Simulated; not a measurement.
# Pd2Cl: a trial structure relaxed, part 2 of 2

Aim: relax Pd2Cl from this start, cadmium chloride type (R-3m, No. 166), and see where it ends.

DFT PBE, scalar-relativistic, plane waves, PAW. The steps go on from the part before.

**4. Full relaxation**

input.yaml

```yaml
crystal:
  lattice:
    - [1.5883364658, 0.9170264861, 5.8159407128]
    - [-1.5883364658, 0.9170264861, 5.8159407128]
    - [0.0, -1.8340529721, 5.8159407128]
  atoms:
    - { symbol: Pd, position: [0.7764783941, 0.7764783941, 0.7764783941] }
    - { symbol: Pd, position: [0.2235216059, 0.2235216059, 0.2235216059] }
    - { symbol: Cl, position: [0.0, 0.0, 0.0] }
basis:
  ecutwfc: 420
kpoints:
  mp_grid: { grid: [18, 18, 18] }
hamiltonian:
  xc: pbe
scf:
  occupations: { method: gaussian, width: 0.1 }
output:
  forces: true
  stress: true
  eigenvalues: true
relax:
  adjacent_minimum: "off"
  f_tol: 0.01
  max_steps: 80
  cell: { stress_tol: 0.05 }
```

Launch:

```bash
$ dft run input.yaml --threads 1 --pin off --max-ram 2560MiB --backend cpu --events-out ev --progress --plain --runs-dir out
```

The log of the run:

```text
Warning: RAYON_NUM_THREADS=1 ignored (pool sized by the plan → 1); use --threads N
basis.fft_grid_basis auto: the FFT boxes are laid along the combinations [[1, 0, -1], [0, 1, -1], [0, 0, 1]] of the cell's own vectors, 3.177, 3.177 and 6.098 Å long. The dense box has 24×24×45 points. Along the cell's own vectors, as sized, it would have 45×45×45, 3.52 times as many. Of the 12 symmetry operations that the crystal satisfies within crystal.symmetry.tolerance (time reversal apart; of a slab, those that keep its plane) the dense box along the cell's own vectors carries 12, and the one as laid loses 8 of those. basis.fft_grid_basis: typed keeps the cell's own vectors: state it where this run's energies or levels are differenced outside the engine with another run's, or held beside a run that keeps those vectors.
Engine: dft, aarch64-unknown-linux-gnu
Pseudopotentials: kind: paw
Pseudopotential: Pd, paw, valence charge 18, recommended cutoff 420 eV (normal), Pd.paw
Pseudopotential: Cl, paw, valence charge 7, recommended cutoff 420 eV (normal), Cl.paw
Functional definition: PBE
  parameter kappa = 0.804
  parameter beta = 0.06672455060314922
  exchange = pbe_x(kappa = kappa, mu = beta*pi^2/3)
  correlation = pbe_c(beta = beta)
Crystal: 3 atoms, lattice volume = 50.827 Å³
Basis set: ecut = 420 eV, 1003 PW (Γ), FFT grids on a1−a3, a2−a3, a3, exchange–correlation on 48×48×90 points (8 copies of the dense FFT grid, shifted against one another)
Bands: 26, of which v1, the nominal top of the filled ones, is band 22 counted from 1 (21 counted from 0)
Symmetry: 12 space group operations
Space group: R-3m (ITA 166), of the structure as read, at distance tolerance 3.7e-5 Å
k-points: 580 of 5832
Non-local potential: Pd, projectors of the file, l = 0: 2, l = 1: 2, l = 2: 2, l = 3: 1
Non-local potential: Cl, projectors of the file, l = 0: 2, l = 1: 2, l = 2: 2
PAW form: soft (Blöchl's): semilocal exchange-correlation on the pseudo side does not see the compensation charge
PAW one-centre angular grid: Pd, 590 points (default); XC on 64 Gauss nodes
PAW one-centre angular grid: Cl, 110 points (default); XC on 64 Gauss nodes
Initial density: superposition of atomic densities (neutral atoms: chi_scale 0, normalization atom), corrected by the library's trained network
Initial wavefunctions: pseudopotential atomic-orbital guess
Functional: x = pbe(κ = 0.804, μ = 0.2195149727645171), c = pbe(β = 0.06672455060314922)
SCF iter   1: F=—  HF=-15024.647332 eV  |F-HF|=—  |Δ(HF+E_count)|=         —  Δρ=5.12e-3  dr2=5.88e-3  ethr=1.77e-3  ⟨swp⟩=5.7  Hψ=65415  notcnv=0
preconditioner: auto → Kerker (q_TF=auto, 2.653 Å⁻¹)  [metal: Δε(μ)=0.000 eV  Ē_g=8.531 eV  σ=0.100 eV  W_gap=0.00  n_scr=16 (ndim 8)  ℏωp=27.1 eV  f_vac=0.000  D(μ)=4.55/eV (n_scr^D=48)]
SCF iter   2: F=—  HF=-15024.648032 eV  |F-HF|=—  |Δ(HF+E_count)|=   7.00e-4  Δρ=2.77e-3  dr2=1.92e-3  ethr=1.37e-5  ⟨swp⟩=1.4  Hψ=21078  notcnv=0
SCF iter   3: F=—  HF=-15024.648338 eV  |F-HF|=—  |Δ(HF+E_count)|=   3.05e-4  Δρ=3.30e-4  dr2=8.06e-5  ethr=4.46e-6  ⟨swp⟩=2.4  Hψ=20653  notcnv=0
SCF iter   4: F=—  HF=-15024.648352 eV  |F-HF|=—  |Δ(HF+E_count)|=   1.42e-5  Δρ=1.15e-4  dr2=1.47e-5  ethr=1.87e-7  ⟨swp⟩=2.2  Hψ=21430  notcnv=0
SCF iter   5: F=—  HF=-15024.648352 eV  |F-HF|=—  |Δ(HF+E_count)|=   4.81e-8  Δρ=3.18e-5  dr2=1.35e-6  ethr=3.42e-8  ⟨swp⟩=2.6  Hψ=22059  notcnv=0
SCF iter   6: F=—  HF=-15024.648352 eV  |F-HF|=—  |Δ(HF+E_count)|=   5.96e-9  Δρ=9.71e-6  dr2=1.02e-7  ethr=3.15e-9  ⟨swp⟩=2.7  Hψ=23242  notcnv=0
SCF iter   7: F=-15024.648352 eV  HF=-15024.648352 eV  |F-HF|=1.07e-9  |Δ(HF+E_count)|=   1.97e-9  Δρ=3.08e-6  dr2=6.43e-9  ethr=2.33e-10  ⟨swp⟩=4.0  Hψ=48336  notcnv=0
SCF 1 converged in 7 iterations: F = -15024.648352 eV  dr2 = 6.43e-9
relax step   1: F+E_penalty+E_count = -15024.64835175 eV  Δ(F+E_penalty+E_count) = +0.000e0 eV  max|allowed force component| = 4.247e-2 eV/Å  Δτ_max = 0.0000 Å  P = +0.036 GPa  Ω = 50.827 Å³  (7 SCF iters, dr2 threshold 1.00e-7 eV, accepted)
Crystal: 3 atoms, lattice volume = 50.792 Å³
Initial density: handed on by an earlier stage of this run
Initial wavefunctions: those handed on with the density
iter 1 solved again at ethr=4.01e-7 eV; its pass at ethr=3.10e-3 eV (dr2=1.72e-4 eV) is discarded
SCF iter   1: F=—  HF=-15024.648765 eV  |F-HF|=—  |Δ(HF+E_count)|=         —  Δρ=8.81e-4  dr2=1.07e-4  ethr=4.01e-7  ⟨swp⟩=2.0  Hψ=71245  notcnv=0
preconditioner: auto → Kerker (q_TF=auto, 2.654 Å⁻¹)  [metal: Δε(μ)=0.002 eV  Ē_g=8.542 eV  σ=0.100 eV  W_gap=0.01  n_scr=16 (ndim 8)  ℏωp=27.1 eV  f_vac=0.000  D(μ)=4.57/eV (n_scr^D=48)]
SCF iter   2: F=—  HF=-15024.648751 eV  |F-HF|=—  |Δ(HF+E_count)|=   1.41e-5  Δρ=4.35e-4  dr2=3.49e-5  ethr=2.50e-7  ⟨swp⟩=1.0  Hψ=15080  notcnv=0
SCF iter   3: F=—  HF=-15024.648747 eV  |F-HF|=—  |Δ(HF+E_count)|=   3.65e-6  Δρ=4.89e-5  dr2=2.85e-6  ethr=8.11e-8  ⟨swp⟩=1.0  Hψ=15080  notcnv=0
SCF iter   4: F=—  HF=-15024.648747 eV  |F-HF|=—  |Δ(HF+E_count)|=   3.79e-7  Δρ=2.13e-5  dr2=5.47e-7  ethr=6.63e-9  ⟨swp⟩=2.0  Hψ=20992  notcnv=0
iter 5 did not close the SCF: its close was put off for the readings that it lacked (scf_convergence_deferred on its scf_iter line)
SCF iter   5: F=-15024.648747 eV  HF=-15024.648747 eV  |F-HF|=4.15e-8  |Δ(HF+E_count)|=   7.12e-8  Δρ=9.83e-6  dr2=6.59e-8  ethr=1.27e-9  ⟨swp⟩=2.8  Hψ=26949  notcnv=0
SCF iter   6: F=-15024.648747 eV  HF=-15024.648747 eV  |F-HF|=3.67e-9  |Δ(HF+E_count)|=   1.19e-8  Δρ=3.11e-6  dr2=7.57e-9  ethr=1.53e-10  ⟨swp⟩=2.0  Hψ=51410  notcnv=0
SCF 2 converged in 6 iterations: F = -15024.648747 eV  dr2 = 7.57e-9
relax step   2: F+E_penalty+E_count = -15024.64874693 eV  Δ(F+E_penalty+E_count) = -3.952e-4 eV  max|allowed force component| = 1.506e-2 eV/Å  Δτ_max = 0.0035 Å  P = -0.065 GPa  Ω = 50.792 Å³  energy of the carried Pulay correction = +8.629e-6 eV  (6 SCF iters, dr2 threshold 1.46e-7 eV, accepted)
Crystal: 3 atoms, lattice volume = 50.563 Å³
Basis set: ecut = 420 eV, 991 PW (Γ), FFT grids on a1−a3, a2−a3, a3, exchange–correlation on 48×48×90 points (8 copies of the dense FFT grid, shifted against one another)
iter 1 solved again at ethr=1.07e-6 eV; its pass at ethr=3.10e-3 eV (dr2=4.59e-4 eV) is discarded
SCF iter   1: F=—  HF=-15024.648969 eV  |F-HF|=—  |Δ(HF+E_count)|=         —  Δρ=1.02e-3  dr2=3.27e-4  ethr=1.07e-6  ⟨swp⟩=2.2  Hψ=72183  notcnv=0
preconditioner: auto → Kerker (q_TF=auto, 2.656 Å⁻¹)  [metal: Δε(μ)=0.000 eV  Ē_g=8.563 eV  σ=0.100 eV  W_gap=0.00  n_scr=16 (ndim 8)  ℏωp=27.1 eV  f_vac=0.000  D(μ)=4.55/eV (n_scr^D=48)]
SCF iter   2: F=—  HF=-15024.648932 eV  |F-HF|=—  |Δ(HF+E_count)|=   3.74e-5  Δρ=5.29e-4  dr2=1.38e-4  ethr=7.60e-7  ⟨swp⟩=1.0  Hψ=15080  notcnv=0
SCF iter   3: F=—  HF=-15024.648912 eV  |F-HF|=—  |Δ(HF+E_count)|=   2.02e-5  Δρ=1.01e-4  dr2=1.99e-5  ethr=3.21e-7  ⟨swp⟩=1.0  Hψ=15080  notcnv=0
SCF iter   4: F=—  HF=-15024.648907 eV  |F-HF|=—  |Δ(HF+E_count)|=   5.00e-6  Δρ=5.61e-5  dr2=3.92e-6  ethr=4.64e-8  ⟨swp⟩=2.8  Hψ=22501  notcnv=0
SCF iter   5: F=—  HF=-15024.648906 eV  |F-HF|=—  |Δ(HF+E_count)|=   7.18e-7  Δρ=1.79e-5  dr2=2.30e-7  ethr=9.11e-9  ⟨swp⟩=2.2  Hψ=22634  notcnv=0
SCF iter   6: F=-15024.648906 eV  HF=-15024.648906 eV  |F-HF|=3.68e-9  |Δ(HF+E_count)|=   1.88e-8  Δρ=5.31e-6  dr2=2.01e-8  ethr=8.05e-11  ⟨swp⟩=2.3  Hψ=54002  notcnv=0
SCF 3 converged in 6 iterations: F = -15024.648906 eV  dr2 = 2.01e-8
relax step   3: F+E_penalty+E_count = -15024.64890588 eV  Δ(F+E_penalty+E_count) = -1.590e-4 eV  max|allowed force component| = 5.931e-3 eV/Å  Δτ_max = 0.0034 Å  P = +0.156 GPa  Ω = 50.563 Å³  energy of the carried Pulay correction = +6.557e-5 eV  (6 SCF iters, dr2 threshold 3.46e-8 eV, accepted)
Crystal: 3 atoms, lattice volume = 50.670 Å³
iter 1 solved again at ethr=8.58e-8 eV; its pass at ethr=3.10e-3 eV (dr2=3.69e-5 eV) is discarded
SCF iter   1: F=—  HF=-15024.648937 eV  |F-HF|=—  |Δ(HF+E_count)|=         —  Δρ=2.01e-4  dr2=3.70e-5  ethr=8.58e-8  ⟨swp⟩=2.3  Hψ=71098  notcnv=0
preconditioner: auto → Kerker (q_TF=auto, 2.655 Å⁻¹)  [metal: Δε(μ)=0.002 eV  Ē_g=8.554 eV  σ=0.100 eV  W_gap=0.01  n_scr=16 (ndim 8)  ℏωp=27.1 eV  f_vac=0.000  D(μ)=4.56/eV (n_scr^D=48)]
SCF iter   2: F=—  HF=-15024.648932 eV  |F-HF|=—  |Δ(HF+E_count)|=   5.62e-6  Δρ=1.14e-4  dr2=1.62e-5  ethr=8.58e-8  ⟨swp⟩=1.0  Hψ=15080  notcnv=0
SCF iter   3: F=—  HF=-15024.648929 eV  |F-HF|=—  |Δ(HF+E_count)|=   2.57e-6  Δρ=3.69e-5  dr2=2.76e-6  ethr=3.77e-8  ⟨swp⟩=1.0  Hψ=15082  notcnv=0
SCF iter   4: F=—  HF=-15024.648929 eV  |F-HF|=—  |Δ(HF+E_count)|=   5.50e-7  Δρ=1.74e-5  dr2=3.78e-7  ethr=6.43e-9  ⟨swp⟩=2.4  Hψ=21178  notcnv=0
iter 5 did not close the SCF: its close was put off for the readings that it lacked (scf_convergence_deferred on its scf_iter line)
SCF iter   5: F=-15024.648929 eV  HF=-15024.648929 eV  |F-HF|=4.35e-9  |Δ(HF+E_count)|=   7.15e-8  Δρ=4.82e-6  dr2=1.64e-8  ethr=8.80e-10  ⟨swp⟩=2.4  Hψ=22299  notcnv=0
SCF iter   6: F=-15024.648929 eV  HF=-15024.648929 eV  |F-HF|=2.40e-10  |Δ(HF+E_count)|=  1.07e-10  Δρ=1.30e-6  dr2=8.70e-10  ethr=3.82e-11  ⟨swp⟩=2.0  Hψ=46275  notcnv=0
SCF 4 converged in 6 iterations: F = -15024.648929 eV  dr2 = 8.70e-10
relax step   4: F+E_penalty+E_count = -15024.64892866 eV  Δ(F+E_penalty+E_count) = -2.278e-5 eV  max|allowed force component| = 2.408e-3 eV/Å  Δτ_max = 0.0001 Å  P = -0.015 GPa  Ω = 50.670 Å³  energy of the carried Pulay correction = +3.891e-5 eV  (6 SCF iters, dr2 threshold 6.50e-8 eV, accepted)
Initial wavefunctions: pseudopotential atomic-orbital guess (no wavefunctions were taken with the density)
iter 1 solved again at ethr=3.82e-8 eV; its pass at ethr=3.10e-3 eV (dr2=1.64e-5 eV) is discarded
SCF iter   1: F=—  HF=-15024.648883 eV  |F-HF|=—  |Δ(HF+E_count)|=         —  Δρ=9.34e-5  dr2=1.08e-7  ethr=3.82e-8  ⟨swp⟩=3.0  Hψ=101686  notcnv=0
SCF iter   2: F=—  HF=-15024.648901 eV  |F-HF|=—  |Δ(HF+E_count)|=   1.79e-5  Δρ=4.73e-5  dr2=2.72e-8  ethr=2.52e-10  ⟨swp⟩=2.1  Hψ=21400  notcnv=0
SCF iter   3: F=—  HF=-15024.648908 eV  |F-HF|=—  |Δ(HF+E_count)|=   6.84e-6  Δρ=2.16e-6  dr2=3.91e-10  ethr=6.34e-11  ⟨swp⟩=1.3  Hψ=16998  notcnv=0
SCF iter   4: F=—  HF=-15024.648908 eV  |F-HF|=—  |Δ(HF+E_count)|=   1.08e-8  Δρ=3.64e-7  dr2=7.28e-11  ethr=1.00e-12  ⟨swp⟩=2.6  Hψ=27081  notcnv=0
iter 5 did not close the SCF: its close was put off for the readings that it lacked (scf_convergence_deferred on its scf_iter line)
SCF iter   5: F=-15024.648908 eV  HF=-15024.648908 eV  |F-HF|=9.09e-12  |Δ(HF+E_count)|=  7.82e-11  Δρ=1.23e-7  dr2=1.80e-11  ethr=1.00e-12  ⟨swp⟩=1.0  Hψ=15080  notcnv=0
iter 6 did not close the SCF: its close was put off for the readings that it lacked (scf_convergence_deferred on its scf_iter line)
SCF iter   6: F=-15024.648908 eV  HF=-15024.648908 eV  |F-HF|=0.00e0  |Δ(HF+E_count)|=  1.82e-12  Δρ=3.23e-8  dr2=1.48e-12  ethr=1.00e-12  ⟨swp⟩=1.0  Hψ=15080  notcnv=0
iter 7 did not close the SCF: its close was put off for the readings that it lacked (scf_convergence_deferred on its scf_iter line)
SCF iter   7: F=-15024.648908 eV  HF=-15024.648908 eV  |F-HF|=0.00e0  |Δ(HF+E_count)|=    0.00e0  Δρ=1.05e-8  dr2=1.41e-13  ethr=1.00e-12  ⟨swp⟩=1.0  Hψ=15080  notcnv=0
iter 8 did not close the SCF: its close was put off for the readings that it lacked (scf_convergence_deferred on its scf_iter line)
SCF iter   8: F=-15024.648908 eV  HF=-15024.648908 eV  |F-HF|=0.00e0  |Δ(HF+E_count)|=  3.64e-12  Δρ=3.66e-9  dr2=7.91e-15  ethr=1.00e-12  ⟨swp⟩=1.0  Hψ=15080  notcnv=0
SCF iter   9: F=-15024.648908 eV  HF=-15024.648908 eV  |F-HF|=0.00e0  |Δ(HF+E_count)|=  3.64e-12  Δρ=1.02e-9  dr2=3.04e-16  ethr=1.00e-12  ⟨swp⟩=2.0  Hψ=39870  notcnv=0
SCF 5 converged in 9 iterations: F = -15024.648908 eV  dr2 = 3.04e-16
relax step   5: F+E_penalty+E_count = -15024.64890754 eV  Δ(F+E_penalty+E_count) = +2.113e-5 eV  max|allowed force component| = 2.428e-3 eV/Å  Δτ_max = 0.0000 Å  P = -0.014 GPa  Ω = 50.670 Å³  stress off target by 1.68e-2 GPa  SCF on the basis re-selected at this cell (its energy is not comparable with the rows above)  (9 SCF iters)
basis re-selected at this cell: Δ(F+E_penalty+E_count) = +2.113e-5 eV, ΔP = +0.001 GPa vs the last step (what re-selecting the basis moved, of the pressure what is left beyond the Pulay correction that the steps carried, after the strain that the cell walked since its last selection, with what the two solves' SCF thresholds leave and, on support functions, any second-order correction that the steps lacked; it is no measure of the basis error at this ecutwfc). This SCF's stress stands 1.68e-2 GPa from its target on what of the cell is left free (relax.cell.stress_tol is 5.00e-2 GPa) and its largest allowed force component is 2.43e-3 eV/Å (relax.f_tol is 1.00e-2 eV/Å): within both
SCF converged after 9 iterations
Free energy (F): -15024.648908 eV
Harris-Foulkes:  -15024.648908 eV  (|F-HF|=0.00e0)
Internal energy: -15024.626115 eV  (E = F + TS)
E sigma→0 (E₀):  -15024.637511 eV
Entropy (-TS):   -0.022792 eV (-7.597 meV/atom)
Fermi energy:    13.685635 eV
--- Per-component energies (eV) ---
  E_band       = -433.898670
  E_kinetic    = 1187.356683
  E_local      = -4835.545889  (includes V_loc(G=0)·N_el)
  E_nonlocal   = 466.737945
  E_hartree    = 1973.677062
  E_xc         = -442.082346
  E_vxc        = -542.095873  (∫ρ·V_xc dr)
  E_paw        = -8161.267927  (= ΣΔE_a)
  E_vpaw       = -657.706169  (= ΣTr[D̂ρ^β])
  E_aug_tail   = 0.000509  (compensation charges beyond the density's cutoff)
  E_ewald      = -5213.502151
  E_smearing   = -0.022792  (= −TS)
  E_closure    = -0.000000  (closes the sum)
  Σ components = -15024.648908   (vs F -15024.648908, Δ=0.00e0)
--- Forces (eV/Å), atoms counted from 1 ---
  atom   1  Pd     0.00000000     0.00000000     0.00242761
  atom   2  Pd     0.00000000    -0.00000000    -0.00242761
  atom   3  Cl    -0.00000000    -0.00000000    -0.00000000
  max |Σ_I F_I| component: 2.31e-17 eV/Å
--- Stress (GPa, compression-positive) ---
       -0.016847      -0.000000      -0.000000
        0.000000      -0.016847       0.000000
       -0.000000       0.000000      -0.008945
  P = ⅓ Tr σ = -0.0142 GPa (-0.142 kbar)
--- Band table (eV; the first three rows and the last of 580) ---
  k-point 0: bands = ["-69.9542", "-69.9214", "-35.8966", "-35.7084", "-35.6232", "-35.6232", "-35.5657", "-35.5657", "-3.1542", "7.3482", "9.5946", "10.4610", "10.4610", "10.5871", "11.1844", "11.1844", "12.2249", "12.3697", "12.3697", "12.5694", "12.5694", "13.4955", "13.4955", "20.0117", "20.2758", "23.4031"]
  k-point 1: bands = ["-69.9539", "-69.9215", "-35.8956", "-35.7111", "-35.6241", "-35.6233", "-35.5675", "-35.5658", "-3.1262", "7.3722", "9.6212", "10.4063", "10.4595", "10.5859", "11.1947", "11.1976", "12.0607", "12.3231", "12.3650", "12.5687", "12.7486", "13.4324", "13.5226", "20.0754", "20.3650", "23.4843"]
  k-point 2: bands = ["-69.9528", "-69.9217", "-35.8923", "-35.7188", "-35.6267", "-35.6237", "-35.5725", "-35.5661", "-3.0443", "7.4412", "9.6214", "10.3085", "10.4491", "10.5826", "11.2214", "11.2325", "11.8074", "12.2398", "12.3701", "12.5667", "12.9870", "13.3318", "13.5960", "19.9970", "20.8230", "23.6953"]
  k-point 579: bands = ["-69.9542", "-69.9214", "-35.8952", "-35.7099", "-35.6232", "-35.6232", "-35.5657", "-35.5657", "-3.1314", "6.6901", "9.9163", "10.8585", "10.8585", "11.2462", "11.2462", "11.3123", "11.3123", "11.5638", "12.4964", "13.0468", "13.0468", "13.6134", "13.6134", "16.7541", "22.2676", "24.3692"]
--- Relaxed structure (4 steps of the walk, 4 accepted, 1 SCFs on fresh bases) ---
  F+E_penalty+E_count = -15024.64890754 eV   max|allowed force component| = 2.428e-3 eV/Å   (the final SCF, on the basis selected at the relaxed cell)
  cell:  # Å, volume = 50.6702 Å³
    - [1.5822327072335345, 0.9135024794586563, 5.842804059219386]
    - [-1.5822327072335345, 0.9135024794586563, 5.842804059219386]
    - [2.1774400204927336e-33, -1.8270049588670803, 5.842804059227239]
  atoms:
    - { symbol: Pd, position: [0.7760893385794819, 0.7760893385794819, 0.7760893385794819] }
    - { symbol: Pd, position: [0.22391066142051796, 0.22391066142051796, 0.22391066142051796] }
    - { symbol: Cl, position: [1.734732874291487e-20, 1.7347328742914972e-20, 1.7347328743396827e-20] }
```

It took 3.3 min on 1 thread of Arm Neoverse V1, shared host; peak memory 0.79 GiB.

Step by step:

| step | energy from step 1 (eV/cell) | largest force component (eV/Å) | pressure (GPa) | volume (Å³) |
| --- | --- | --- | --- | --- |
| 1 | 0.0000 | 0.0425 | 0.04 | 50.83 |
| 2 | -0.0004 | 0.0151 | -0.07 | 50.79 |
| 3 | -0.0006 | 0.0059 | 0.16 | 50.56 |
| 4 | -0.0006 | 0.0024 | -0.01 | 50.67 |
| 5 | -0.0006 | 0.0024 | -0.01 | 50.67 |

Step 1 is the start. Step 5 repeats the geometry before it on a plane-wave basis chosen anew for that cell, so its energy need not be comparable with the rows above.

Lengths and angles in the start's conventional setting:

|  | before | after | change |
| --- | --- | --- | --- |
| a (Å) | 3.177 | 3.164 | -0.4 % |
| b (Å) | 3.177 | 3.164 | -0.4 % |
| c (Å) | 17.448 | 17.528 | +0.5 % |
| volume (Å³/atom) | 16.94 | 16.89 | -0.3 % |
| shortest distance (Å) | 2.652 | 2.649 | -0.1 % |
| space group (0.01 Å) | R-3m | R-3m | same |

The run keeps the 12 symmetry operations of the start, so it could not have lowered the symmetry.

**5. Results**

What follows sums up all 2 parts. Changes of volume or cell count from the first structure of part 1.

Formation energies count from the elements, computed with the same settings in runs not shown here.

| quantity | value |
| --- | --- |
| cell (conventional) | a = 3.164 Å, b = 3.164 Å, c = 17.528 Å, α = 90.00°, β = 90.00°, γ = 120.00° |
| space group | R-3m (No. 166) |
| volume | 16.89 Å³/atom |
| gap on the mesh | none (metal) |
| formation energy from the elements | +0.170 eV/atom |

**Reading.** The space group stayed R-3m, and from the first guess the volume went from 18.76 to 16.89 Å³/atom. The formation energy of +0.17 eV/atom is positive, so the elements lie lower than this structure; another structure of the compound can lie lower. The final runs have no spin polarisation, so no magnetic state was tried and one may lie lower.
